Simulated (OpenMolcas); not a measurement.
# One shape, several levels: InCNClF (SMILES N#[C][In]([F])[Cl])

Aim: a comparison of 6 runs (HF/def2-SVP, B3LYP/def2-SVP, BHLYP/def2-SVP, M06-L/def2-SVP, PBE/def2-SVP, SVWN5/def2-SVP) of InCNClF. 

The calculation is run with OpenMolcas 26.06.

## 1. The molecule

InCNClF has 5 atoms, charge 0, and is taken as a singlet. SMILES: `N#[C][In]([F])[Cl]`. One bond was lengthened or shortened from a relaxed shape.

Bond lengths: N1–C2 1.498 Å, C2–In3 2.082 Å, In3–F4 1.924 Å, In3–Cl5 2.280 Å. Angles: N1–C2–In3 178.9°, C2–In3–F4 118.2°, C2–In3–Cl5 125.8°, F4–In3–Cl5 115.9°.

## 2. The energy at HF/def2-SVP (core potential) (run 1)

coord.xyz

```xyz
5

N     -1.575799     1.651488     1.862957
C     -0.781900     0.784400     0.934900
In     0.330400    -0.389600    -0.376400
F      0.434400    -2.280900    -0.039700
Cl     1.459700     0.361000    -2.209100
```

calc.inp

```
&GATEWAY
BasLib=$CurrDir
Coord=coord.xyz
Basis=def2-SVP
Group=NoSym
&SEWARD
&SCF
Thresholds=1e-10 1e-07 1e-07 1e-05
PrOrbitals=0
```

The basis set def2-SVP is read from a file made from the Basis Set Exchange's data (not shown).

The run is started by

```bash
export MOLCAS_MEM=1860
pymolcas calc.inp > calc.log
```

Log:

```text
--- Start Module: gateway ---
[...]
--- Stop Module: gateway /rc=_RC_ALL_IS_WELL_ ---
--- Start Module: seward ---
[...]
      Basis functions           86
--- Stop Module: seward /rc=_RC_ALL_IS_WELL_ ---
[...]
--- Start Module: scf ---
[...]
       Convergence after  21 Iterations
[...]
::    Total SCF energy                               -840.0485454395
[...]
      Total spin, S                                     0.0000000000
[...]
      Total electronic charge=   60.000000
      Total            charge=   -0.000000
[...]
      Dipole Moment (debye):
      Origin of the operator (angstrom)=    0.3377   -0.2203   -0.4308
                   X=  8.7388E-01               Y=  1.8161E-01               Z= -1.3135E+00           Total=  1.5880E+00
      Quadrupole Moment (debye*angstrom):
[...]
--- Stop Module: scf /rc=_RC_ALL_IS_WELL_ ---
[...]
```

Wall time 8.1 s (1 thread of Intel Xeon 6975P-C (Granite Rapids), shared host); peak memory 0.47 GiB.

## 3. A single-point energy at B3LYP/def2-SVP (core potential) (run 2)

mol.inp

```
* CClFInN Kohn-Sham DFT

&GATEWAY
 BasLib=$CurrDir
 Coord
 5
 angstrom
 N       -1.575799       1.651488       1.862957
 C       -0.781900       0.784400       0.934900
 In       0.330400      -0.389600      -0.376400
 F        0.434400      -2.280900      -0.039700
 Cl       1.459700       0.361000      -2.209100
 Basis=def2-SVP
 Group=NoSym

&SEWARD
 GridInput
 Grid=UltraFine
 End of Grid

&SCF
 KSDFT=B3LYP
 Thresholds=1e-10 1e-07 1e-07 1e-05
 PrOrbitals=1 1
```

The basis set def2-SVP is read from a file made from the Basis Set Exchange's data (not shown).

The run is started by

```bash
export MOLCAS_MEM=1860
pymolcas mol.inp > mol.log
```

Log:

```text
--- Start Module: gateway ---
[...]
--- Stop Module: gateway /rc=_RC_ALL_IS_WELL_ ---
--- Start Module: seward ---
[...]
      Basis functions           86
--- Stop Module: seward /rc=_RC_ALL_IS_WELL_ ---
[...]
--- Start Module: scf ---
[...]
       Convergence after  25 Iterations
[...]
::    Total KS-DFT energy                            -842.7291626776
[...]
      Total spin, S                                     0.0000000000
[...]
      Total electronic charge=   60.000000
      Total            charge=   -0.000000
[...]
      Dipole Moment (debye):
      Origin of the operator (angstrom)=    0.3377   -0.2203   -0.4308
                   X=  8.0586E-01               Y=  1.3469E-01               Z= -1.2030E+00           Total=  1.4542E+00
      Quadrupole Moment (debye*angstrom):
[...]
--- Stop Module: scf /rc=_RC_ALL_IS_WELL_ ---
[...]
```

Run time: 20 s. Hardware: 1 thread of Intel Xeon 6975P-C (Granite Rapids), shared host; peak memory 0.47 GiB.

Runs 3 to 5 aren't shown in full; the table further down has their settings and results.

## 4. A single-point energy at SVWN5/def2-SVP (core potential) (run 6)

calc.inp

```
* CClFInN Kohn-Sham DFT
>>> EXPORT MOLCAS_PRINT=2

&gateway
 baslib
 $CurrDir
 basisset
 N.def2-SVP....
 N1 -1.575799 1.651488 1.862957 angstrom
 End of Basis
 basisset
 C.def2-SVP....
 C2 -0.781900 0.784400 0.934900 angstrom
 End of Basis
 basisset
 In.def2-SVP....
 In3 0.330400 -0.389600 -0.376400 angstrom
 End of Basis
 basisset
 F.def2-SVP....
 F4 0.434400 -2.280900 -0.039700 angstrom
 End of Basis
 basisset
 Cl.def2-SVP....
 Cl5 1.459700 0.361000 -2.209100 angstrom
 End of Basis

&seward
 gridinput
 Grid=UltraFine
 End of Grid

&scf
 ksdft
 SVWN5
 thresholds
 1e-10 1e-07 1e-07 1e-05
 prorbitals
 1 2
```

The basis set def2-SVP is read from a file made from the Basis Set Exchange's data (not shown).

The run is started by

```bash
export MOLCAS_MEM=1860
pymolcas calc.inp > calc.log
```

Log:

```text
--- Start Module: gateway ---
[...]
--- Stop Module: gateway /rc=_RC_ALL_IS_WELL_ ---
--- Start Module: seward ---
[...]
      Basis functions           86
--- Stop Module: seward /rc=_RC_ALL_IS_WELL_ ---
[...]
--- Start Module: scf ---
[...]
       Convergence after  27 Iterations
[...]
::    Total KS-DFT energy                            -839.4476009609
[...]
      Total spin, S                                     0.0000000000
[...]
      Total electronic charge=   60.000000
      Total            charge=   -0.000000
[...]
      Dipole Moment (debye):
      Origin of the operator (angstrom)=    0.3377   -0.2203   -0.4308
                   X=  7.7778E-01               Y=  1.3495E-01               Z= -1.1625E+00           Total=  1.4052E+00
      Quadrupole Moment (debye*angstrom):
[...]
--- Stop Module: scf /rc=_RC_ALL_IS_WELL_ ---
[...]
```

Run time: 17 s. Hardware: 1 thread of Intel Xeon 6975P-C (Granite Rapids), shared host; peak memory 0.47 GiB.

## 5. The series

| run | level | integration grid | energy (Eh) | dipole moment (D) | HOMO energy (eV) | LUMO energy (eV) | wall time |
| --- | --- | --- | --- | --- | --- | --- | --- |
| 1 | HF/def2-SVP (core potential) | – | -840.048545 | 1.59 | -11.41 | -0.23 | 8.1 s |
| 2 | B3LYP/def2-SVP (core potential) | UltraFine | -842.729163 | 1.45 | -8.68 | -3.56 | 20 s |
| 3 | BHLYP/def2-SVP (core potential) | UltraFine | -842.457911 | 1.55 | -9.97 | -2.52 | 17 s |
| 4 | M06-L/def2-SVP (core potential) | UltraFine | -842.789184 | 1.23 | -8.04 | -4.14 | 28 s |
| 5 | PBE/def2-SVP (core potential) | UltraFine | -842.281154 | 1.32 | -7.74 | -4.15 | 21 s |
| 6 | SVWN5/def2-SVP (core potential) | UltraFine | -839.447601 | 1.41 | -7.98 | -4.41 | 17 s |

## 6. Summary of results

| quantity | value |
| --- | --- |
| run 6: total energy | -839.44760 Eh |
| run 6: dipole moment | 1.41 D |
| run 6: HOMO energy | -7.98 eV |
| run 6: LUMO energy | -4.41 eV |
| run 6: HOMO–LUMO gap | 3.57 eV |

The dipole moment (its size) runs from 1.23 D (M06-L/def2-SVP) to 1.59 D (HF/def2-SVP). The HOMO–LUMO gap runs from 3.57 eV (SVWN5/def2-SVP) to 11.19 eV (HF/def2-SVP). Exact exchange widens orbital gaps. Totals of different functionals can't be ranked against each other. All runs together took 1.8 min, the longest 28 s.
